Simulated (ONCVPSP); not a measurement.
# An ONCV potential for Cl, from input to tests

Aim: build the potential from the settings below, then test how well it stands in for the atom: other configurations, scattering, ghost states and the plane-wave cutoff that it needs.

Method: ONCVPSP 4.0.1.1 (patched build), PBEsol, scalar-relativistic.

## Step 1: The atom and the settings

The settings as typed:

- element: chlorine (Cl, Z = 17)
- type: optimised norm-conserving Vanderbilt (ONCV)
- frozen core: [Ne]
- valence charge: 7
- reference configuration: 3s2 3p5
- partial waves: 3s: rc 1.30 bohr, ncon 5, nbas 9, qcut 4.6 1/bohr, 2 projectors, debl 2.3 Ha; 3p: rc 1.25 bohr, ncon 3, nbas 6, qcut 5.3 1/bohr, local; d scattering state at 0.19 Ha: rc 1.30 bohr, ncon 4, nbas 8, qcut 7.4 1/bohr, 2 projectors, debl 3.9 Ha
- local potential: the p channel
- core correction: Teter function, fcfact 3.5, rcfact 1.35

The nodes and maxima of the atom's own shells, from an earlier all-electron run, set the scale for the radii.

All-electron outer shells of the reference configuration (PBEsol, scalar-relativistic, ld1.x):

```json
{"shell": "2s", "level (eV)": "-252.19", "outermost node (bohr)": "0.12", "outermost maximum (bohr)": "0.36"}
{"shell": "2p", "level (eV)": "-191.42", "outermost node (bohr)": "–", "outermost maximum (bohr)": "0.30"}
{"shell": "3s", "level (eV)": "-20.62", "outermost node (bohr)": "0.56", "outermost maximum (bohr)": "1.27"}
{"shell": "3p", "level (eV)": "-8.56", "outermost node (bohr)": "0.53", "outermost maximum (bohr)": "1.43"}
```

## Step 2: Generation

The input, Cl.dat:

```
# ATOM AND REFERENCE CONFIGURATION
# atsym  z   nc   nv     iexc    psfile
  Cl 17.00    3    2  -116133      upf
#
#   n    l    f
    1    0    2.00
    2    0    2.00
    2    1    6.00
    3    0    2.00
    3    1    5.00
#
# PSEUDOPOTENTIAL AND OPTIMIZATION
# lmax
    2
#
#   l,   rc,      ep,       ncon, nbas, qcut
    0    1.30    0.00    5    9    4.60
    1    1.25    0.00    3    6    5.30
    2    1.30    0.19    4    8    7.40
#
# LOCAL POTENTIAL
# lloc, lpopt,  rc(5),   dvloc0
    1    5    1.25    0.00
#
# VANDERBILT-KLEINMAN-BYLANDER PROJECTORs
# l, nproj, debl
    0    2    2.30
    1    0    3.60
    2    2    3.90
#
# MODEL CORE CHARGE
# icmod, fcfact, rcfact
    3    3.50    1.35
#
# LOG DERIVATIVE ANALYSIS
# epsh1, epsh2, depsh
   -2.00    5.00    0.02
#
# OUTPUT GRID
# rlmax, drl
    6.00    0.01
#
# TEST CONFIGURATIONS
# ncnf
    4
# nvcnf
#   n    l    f
    2
    3    0    2.00
    3    1    4.00
#
    2
    3    0    2.00
    3    1    3.00
#
    2
    3    0    2.00
    3    1    2.00
#
    2
    3    0    1.00
    3    1    6.00
#
```

On the command line:

```
oncvpsp.x < Cl.dat > Cl.out
```

The output, Cl.out (without the consistency checks and plot data):

```text
ONCVPSP  (Optimized Norm-Conservinng Vanderbilt PSeudopotential)
scalar-relativistic version 4.0.1.1, modified

#   n    l    f        energy (Ha)
    1    0    2.00    -1.0094387E+02
    2    0    2.00    -9.2678490E+00
    2    1    6.00    -7.0345537E+00
    3    0    2.00    -7.5771173E-01
    3    1    5.00    -3.1463270E-01

Reference configufation results
  iterations    23
  all-electron total energy (Ha)   -4.60740811D+02

Begin loop to  construct optimized pseudo wave functions
and semi-local pseudopoentials for all angular momenta

   Wellstate for l =  0  n =  5
     eigenvalue =   1.5423
     asymptotic potential =   2.0423
     half-point radius =  4.0518

Calculating optimized projector #   1

 for l=   0

    Fraction of norm inside rc  0.384776
    Optimizing pswf for qcut=   4.61 a_B^-1,  ecut=  10.65 Ha
    Residual kinetic energy error=  1.07D-02 Ha

    Energy error per electron        Cutoff
         Ha          eV             Ha
         0.01000     0.27211       10.89
         0.00100     0.02721       45.52
         0.00010     0.00272      110.75
         0.00001     0.00027      131.27

Calculating optimized projector #   2

 for l=   0

    Fraction of norm inside rc  0.072404
    Optimizing pswf for qcut=   4.61 a_B^-1,  ecut=  10.65 Ha
    Residual kinetic energy error=  9.01D-03 Ha

    Energy error per electron        Cutoff
         Ha          eV             Ha
         0.01000     0.27211       10.45
         0.00100     0.02721       51.24
         0.00010     0.00272      157.90
         0.00001     0.00027      180.48

Calculating optimized projector #   1

 for l=   1

    Fraction of norm inside rc  0.235316
    Optimizing pswf for qcut=   5.31 a_B^-1,  ecut=  14.12 Ha
    Residual kinetic energy error=  4.53D-04 Ha

    Energy error per electron        Cutoff
         Ha          eV             Ha
         0.01000     0.27211        5.28
         0.00100     0.02721        7.96
         0.00010     0.00272       31.80
         0.00001     0.00027       65.81

   Wellstate for l =  2  n =  3
     eigenvalue =   0.1900
     asymptotic potential =   0.6900
     half-point radius =  7.7835

   Wellstate for l =  2  n =  5
     eigenvalue =   4.0900
     asymptotic potential =   4.5900
     half-point radius =  2.7930

Calculating optimized projector #   1

 for l=   2

    Fraction of norm inside rc  0.054694
    Optimizing pswf for qcut=   7.40 a_B^-1,  ecut=  27.40 Ha
    Residual kinetic energy error=  2.59D-04 Ha

    Energy error per electron        Cutoff
         Ha          eV             Ha
         0.01000     0.27211       13.72
         0.00100     0.02721       22.49
         0.00010     0.00272       44.78
         0.00001     0.00027      129.02

Calculating optimized projector #   2

 for l=   2

    Fraction of norm inside rc  0.121581
    Optimizing pswf for qcut=   7.40 a_B^-1,  ecut=  27.40 Ha
    Residual kinetic energy error=  1.67D-02 Ha

    Energy error per electron        Cutoff
         Ha          eV             Ha
         0.01000     0.27211       29.49
         0.00100     0.02721       60.14
         0.00010     0.00272      155.29
         0.00001     0.00027      178.81

Construct Vanderbilt / Kleinmman-Bylander projectors

B matrix Hermiticity error, ll=   0
   1   2   -1.3411E-04

  Orthonormal projector coefficients  1.7049E+01  3.5218E+00

B matrix Hermiticity error, ll=   2
   1   2   -7.9316E-05

  Orthonormal projector coefficients -8.2924E+00 -3.0076E+00

Model core correction analysis
  based on d2Exc/dn_idn_j

d2excae - all-electron derivatives

   -3.492284D-02   -2.897180D-02
   -2.897271D-02   -2.683500D-02

d2excps - pseudofunction derivatives with no core correction

   -3.738012D-02   -3.081760D-02
   -3.081873D-02   -2.813292D-02

rms 2nd derivative error    1.906412E-03

rmatch, rhocmatch    0.8296    2.9760

Teter function model core charge with specified parameters

d2excps - pseudofunction derivatives with core correction

   -3.452581D-02   -2.892812D-02
   -2.892899D-02   -2.686138D-02

rms 2nd derivative error    2.013343E-04

Pseudoatom total energy  -14.957859

Diagnostic tests using Vanderbilt-Kleinman-Bylander pseudopotentials
  1 or more projectors used as specified by nproj input data

   l    rcore       rmatch      e in        delta e   norm test  slope test

   0   1.3070993   1.3467857  -0.7577117  -0.0000078   1.0000516   1.0001190
   0   1.3070993   1.3467857   1.5422883   0.0000074   1.0002208   1.0002208

   1   1.2534953   1.2915542  -0.3146327   0.0000043   1.0000086   0.9999681

   2   1.3070993   1.3467857   0.1900000   0.0000156   1.0000653   1.0000653
   2   1.3070993   1.3467857   4.0900000   0.0000064   1.0002148   1.0002148

 Testing for bound ghosts
   n   l    E NL Schr. Eq   E Basis Diag.   E Cutoff

   1   0       -0.757720       -0.749651    203.14

 Testing for highly-localized positive-energy ghosts
       l    <radius>/rc     E Basis Diag.   E Cutoff

Test configuration 0

   n   l     f        eae           eps        diff
   1   0  2.0000 -100.94387123
   2   0  2.0000   -9.26784896
   2   1  6.0000   -7.03455371
   3   0  2.0000   -0.75771173   -0.75771954   -7.81D-06
   3   1  5.0000   -0.31463270   -0.31462836    4.33D-06

    Total energies and differences
      AE_ref= -4.60740811D+02  AE_tst= -4.60740811D+02  dif=  0.00D+00
      PS_ref= -1.49578594D+01  PS_tst= -1.49578594D+01  dif=  5.33D-15
      PSP excitation error= -5.33D-15

Test configuration 1

   n   l     f        eae           eps        diff
   1   0  2.0000 -101.42459736
   2   0  2.0000   -9.73857525
   2   1  6.0000   -7.50641650
   3   0  2.0000   -1.17629622   -1.17597570    3.21D-04
   3   1  4.0000   -0.71222314   -0.71191471    3.08D-04

    Total energies and differences
      AE_ref= -4.60740811D+02  AE_tst= -4.60232365D+02  dif=  5.08D-01
      PS_ref= -1.49578594D+01  PS_tst= -1.44494967D+01  dif=  5.08D-01
      PSP excitation error=  8.30D-05

Test configuration 2

   n   l     f        eae           eps        diff
   1   0  2.0000 -101.99702832
   2   0  2.0000  -10.29145545
   2   1  6.0000   -8.06143662
   3   0  2.0000   -1.64725619   -1.64621097    1.05D-03
   3   1  3.0000   -1.16248711   -1.16144935    1.04D-03

    Total energies and differences
      AE_ref= -4.60740811D+02  AE_tst= -4.59299011D+02  dif=  1.44D+00
      PS_ref= -1.49578594D+01  PS_tst= -1.35167031D+01  dif=  1.44D+00
      PSP excitation error=  6.43D-04

Test configuration 3

   n   l     f        eae           eps        diff
   1   0  2.0000 -102.65275710
   2   0  2.0000  -10.91661281
   2   1  6.0000   -8.68988166
   3   0  2.0000   -2.16031144   -2.15807381    2.24D-03
   3   1  2.0000   -1.65602073   -1.65373833    2.28D-03

    Total energies and differences
      AE_ref= -4.60740811D+02  AE_tst= -4.57893165D+02  dif=  2.85D+00
      PS_ref= -1.49578594D+01  PS_tst= -1.21123727D+01  dif=  2.85D+00
      PSP excitation error=  2.16D-03

Test configuration 4

   n   l     f        eae           eps        diff
   1   0  2.0000 -100.99391921
   2   0  2.0000   -9.31767071
   2   1  6.0000   -7.08366298
   3   0  1.0000   -0.78183117   -0.78182764    3.52D-06
   3   1  6.0000   -0.33460101   -0.33456075    4.03D-05

    Total energies and differences
      AE_ref= -4.60740811D+02  AE_tst= -4.60295637D+02  dif=  4.45D-01
      PS_ref= -1.49578594D+01  PS_tst= -1.45126496D+01  dif=  4.45D-01
      PSP excitation error= -3.52D-05
```

Run time: 3.5 s. Hardware: 1 thread of Neoverse-V1, shared host.

Partial waves on a coarse radial grid (AE all-electron, PS pseudo):

| r (bohr) | 3s AE | 3s PS |
| --- | --- | --- |
| 0.065 | 0.2105 | 0.0256 |
| 0.130 | -0.0405 | 0.0511 |
| 0.195 | -0.2866 | 0.0780 |
| 0.260 | -0.4163 | 0.1089 |
| 0.325 | -0.4304 | 0.1464 |
| 0.390 | -0.3596 | 0.1914 |
| 0.455 | -0.2360 | 0.2425 |
| 0.520 | -0.0856 | 0.2978 |
| 0.585 | 0.0728 | 0.3560 |
| 0.650 | 0.2265 | 0.4177 |
| 0.715 | 0.3678 | 0.4839 |
| 0.780 | 0.4926 | 0.5548 |
| 0.845 | 0.5992 | 0.6276 |
| 0.910 | 0.6871 | 0.6978 |
| 0.975 | 0.7570 | 0.7601 |
| 1.040 | 0.8098 | 0.8104 |
| 1.105 | 0.8473 | 0.8474 |
| 1.170 | 0.8712 | 0.8712 |
| 1.235 | 0.8833 | 0.8832 |
| 1.300 | 0.8853 | 0.8853 |
| 1.365 | 0.8788 | 0.8788 |
| 1.430 | 0.8655 | 0.8654 |
| 1.495 | 0.8465 | 0.8465 |
| 1.560 | 0.8231 | 0.8231 |
| 1.625 | 0.7964 | 0.7964 |
| 1.690 | 0.7672 | 0.7672 |

Densities times 4π (e/bohr³); a dash where the program caps the true core:

| r (bohr) | pseudo valence | true core | model core |
| --- | --- | --- | --- |
| 0.065 | 0.3306 | – | 10.3 |
| 0.195 | 0.5077 | – | 9.461 |
| 0.325 | 0.9049 | – | 7.964 |
| 0.455 | 1.467 | – | 6.128 |
| 0.585 | 2.046 | – | 4.289 |
| 0.715 | 2.566 | 8.029 | 2.711 |
| 0.845 | 3 | 2.604 | 1.53 |
| 0.975 | 3.238 | 0.8408 | 0.7595 |
| 1.105 | 3.181 | 0.2719 | 0.3232 |
| 1.235 | 2.869 | 0.08793 | 0.1128 |
| 1.365 | 2.431 | 0.02853 | 0.02973 |
| 1.495 | 1.978 | 0.00932 | 0.004818 |
| 1.625 | 1.566 | 0.003059 | 0.0001802 |

## Step 3: The configuration tests of the same run

Energies count from the reference configuration 3s2 3p5; the error is all-electron less pseudo.

| valence configuration | charge | ΔE all-electron (eV) | error AE − PS (meV) |
| --- | --- | --- | --- |
| 3s2 3p4 | +1 | 13.836 | +2.3 |
| 3s2 3p3 | +2 | 39.233 | +17 |
| 3s2 3p2 | +3 | 77.488 | +59 |
| 3s1 3p6 | 0 | 12.114 | -1.0 |

## Step 4: Scattering by logarithmic derivatives

Taken from the files of the generation run. The phase is arctan(r·R′/R) of the radial function R, unwrapped, with energies in Ha. A pole is an energy at which the radial function vanishes at the test radius. The pseudo phase is shifted by a multiple of π to meet the all-electron one at the reference energy. Levels narrower than the energy grid can be missing from the poles. The last column is the largest difference on the grid between −0.5 and +0.5 Ha.

| channel | radius (bohr) | reference (Ha) | poles AE | poles PS | window around the reference with phases within 0.05 rad (Ha) | largest difference near zero (rad) |
| --- | --- | --- | --- | --- | --- | --- |
| s | 1.32 | -0.76 | 3.19 | 3.19 | the whole range | 0.000 |
| p | 1.27 | -0.31 | 4.30 | 3.83 | below 4.9 | 0.003 |
| d | 1.32 | 0.19 | 3.53 | 3.53 | the whole range | 0.000 |

Phases (rad) along the scan:

| E (Ha) | p AE | p PS | s AE | s PS |
| --- | --- | --- | --- | --- |
| -1.98 | 0.682 | 0.666 | 0.220 | 0.218 |
| -1.62 | 0.499 | 0.485 | -0.122 | -0.122 |
| -1.26 | 0.250 | 0.241 | -0.468 | -0.469 |
| -0.90 | -0.058 | -0.063 | -0.753 | -0.753 |
| -0.54 | -0.383 | -0.384 | -0.960 | -0.960 |
| -0.18 | -0.666 | -0.666 | -1.107 | -1.107 |
| 0.18 | -0.882 | -0.884 | -1.214 | -1.214 |
| 0.54 | -1.040 | -1.045 | -1.293 | -1.293 |
| 0.90 | -1.157 | -1.163 | -1.355 | -1.355 |
| 1.26 | -1.244 | -1.253 | -1.404 | -1.404 |
| 1.62 | -1.312 | -1.324 | -1.445 | -1.445 |
| 1.98 | -1.366 | -1.380 | -1.480 | -1.480 |
| 2.34 | -1.411 | -1.427 | -1.510 | -1.510 |
| 2.70 | -1.448 | -1.468 | -1.537 | -1.537 |
| 3.06 | -1.481 | -1.504 | -1.562 | -1.562 |
| 3.42 | -1.510 | -1.536 | -1.585 | -1.586 |
| 3.78 | -1.536 | -1.566 | -1.607 | -1.609 |
| 4.14 | -1.560 | -1.596 | -1.629 | -1.632 |
| 4.50 | -1.583 | -1.625 | -1.651 | -1.656 |
| 4.86 | -1.606 | -1.655 | -1.674 | -1.682 |

## Step 5: Plane-wave cutoff and ghosts

Read off the output, the cutoffs (Ha) at which the residual kinetic energy of the hardest occupied pseudo-wave falls to 1 and 0.1 mHa per electron: 46 Ha and 111 Ha.

The program's own ghost test: no bound ghost flagged; no localised positive-energy state flagged.

Cutoff (Ha) at which the first wave of each channel reaches a given error (Ha per electron):

| error | s | p | d |
| --- | --- | --- | --- |
| 1.0e-02 | 10.9 | 5.3 | 13.7 |
| 3.2e-03 | 20.3 | 6.5 | 18.5 |
| 1.0e-03 | 45.5 | 8.0 | 22.5 |
| 3.2e-04 | 92.1 | 15.7 | 26.7 |
| 1.0e-04 | 110.7 | 31.8 | 44.8 |
| 3.2e-05 | 122.1 | 57.1 | 109.0 |
| 1.0e-05 | 131.3 | 65.8 | 129.0 |

## Step 6: Outcome

```
                                                quantity                 value
  cutoffs for 1 and 0.1 mHa per electron, occupied waves      46 Ha and 111 Ha
                                            bound ghosts            none found
                                          GHOST(+) flags    none at low energy
                            largest test error (AE − PS)  +59 meV, for 3s2 3p2
largest phase difference near zero energy, channels read             0.003 rad
 rms error of d²Exc/dn², without and with the model core     1.91 and 0.20 mHa
```

By total energies transferability is fair: the largest error is 59 meV on 77.5 eV, for 3s2 3p2. That test lies far up in energy; among those under 40 eV, nearer to bonding, the largest error is 17 meV. By its cutoff, 46 Ha for the looser tolerance, it is hard. At the looser tolerance the 3s wave is the slowest; 3p needs 8 Ha. The program's ghost test flags no bound state. Near zero energy the phases of the channels with partial waves agree within 0.003 rad. These are tests on the free atom; a crystal test is still owed.
